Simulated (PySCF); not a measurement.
# [La(COT)Cl2]−: other spin states and a change of surroundings

Program: PySCF 2.14.0. Level of theory: r2SCAN, La lcecp-1-SVP with ECP46, C def2-SVP, H def2-SVP, Cl def2-SVP; scalar-relativistic core potentials, no spin–orbit coupling. These are calculated values, not measurements.

## (1) The system as given

19 atoms, charge -1, spin multiplicity 1.

Bond lengths: La1–C2 2.807 Å, La1–C3 2.763 Å, La1–C4 2.753 Å, La1–C5 2.796 Å, La1–C6 2.807 Å, La1–C7 2.763 Å, La1–C8 2.753 Å, La1–C9 2.796 Å, La1–Cl18 2.730 Å, La1–Cl19 2.730 Å, C2–C3 1.418 Å, C2–C9 1.416 Å, C2–H10 1.096 Å, C3–C4 1.423 Å, C3–H11 1.096 Å, C4–C5 1.420 Å, C4–H12 1.097 Å, C5–C6 1.416 Å and more. Angles: C2–La1–C3 29.5°, C2–La1–C4 56.3°, C2–La1–C5 75.2°, C2–La1–C6 82.3°, C2–La1–C7 75.8°, C2–La1–C8 56.3°, C2–La1–C9 29.3°, C2–La1–Cl18 90.2°, C2–La1–Cl19 166.5°, C3–La1–C4 29.9°, C3–La1–C5 56.3°, C3–La1–C6 75.8°, C3–La1–C7 84.4°, C3–La1–C8 77.0°, C3–La1–C9 56.3°, C3–La1–Cl18 102.9°, C3–La1–Cl19 137.4°, C4–La1–C5 29.7° and more.

Geometry (Å):

```xyz
19
C8H8Cl2La
La    0.00000    0.00000   -0.29890
C     1.78513    0.47846    1.81441
C     0.92921    1.60750    1.74733
C    -0.48169    1.79521    1.73132
C    -1.60262    0.92542    1.79648
C    -1.78513   -0.47846    1.81441
C    -0.92921   -1.60750    1.74733
C     0.48169   -1.79521    1.73132
C     1.60262   -0.92542    1.79648
H     2.84230    0.75736    1.73922
H     1.48100    2.54999    1.65003
H    -0.76783    2.84892    1.63005
H    -2.55265    1.46603    1.71503
H    -2.84230   -0.75736    1.73922
H    -1.48100   -2.54999    1.65003
H     0.76783   -2.84892    1.63005
H     2.55265   -1.46603    1.71503
Cl    2.07858    0.00114   -2.06825
Cl   -2.07858   -0.00114   -2.06825
```

Formal oxidation states: La +3. Ligands: COT is cyclooctatetraene. The 4f shell is empty and lies in the core potential. An earlier session relaxed this geometry at r2SCAN, La lcecp-1-SVP with ECP46, C def2-SVP, H def2-SVP, Cl def2-SVP (singlet, point group C2).

Its energy there is -1261.200415 Eh.

## (2) Multiplicity 3 at the relaxed geometry

run.py (the lines that set the calculation) reads:

```python
mol = gto.M(atom='''
La     0.00000     0.00000    -0.29890
C      1.78513     0.47846     1.81441
C      0.92921     1.60750     1.74733
C     -0.48169     1.79521     1.73132
C     -1.60262     0.92542     1.79648
C     -1.78513    -0.47846     1.81441
C     -0.92921    -1.60750     1.74733
C      0.48169    -1.79521     1.73132
C      1.60262    -0.92542     1.79648
H      2.84230     0.75736     1.73922
H      1.48100     2.54999     1.65003
H     -0.76783     2.84892     1.63005
H     -2.55265     1.46603     1.71503
H     -2.84230    -0.75736     1.73922
H     -1.48100    -2.54999     1.65003
H      0.76783    -2.84892     1.63005
H      2.55265    -1.46603     1.71503
Cl     2.07858     0.00114    -2.06825
Cl    -2.07858    -0.00114    -2.06825''',
    basis={'La': 'lcecp-1-SVP', 'C': 'def2-SVP', 'H': 'def2-SVP', 'Cl': 'def2-SVP'},
    ecp={'La': 'lcecp-1-SVP'},
    charge=-1, spin=2)
mf = dft.UKS(mol, xc='R2SCAN')
mf.grids.atom_grid = (50, 194)  # f atoms: unpruned, at least (60, 302)
mf = mf.density_fit()  # fitting sets: La AutoAux, C def2-universal-JKFIT, H def2-universal-JKFIT, Cl def2-universal-JKFIT
mf.conv_tol = 1e-08; mf.max_cycle = 55
mf.kernel(dm0)  # dm0: free metal ions and neutral atoms
```

Run with:

```console
OMP_NUM_THREADS=4 python run.py
```

**Question.** How long does this run take on 4 threads of AMD EPYC 7R13 (Zen 3), shared host?

About 40 s.
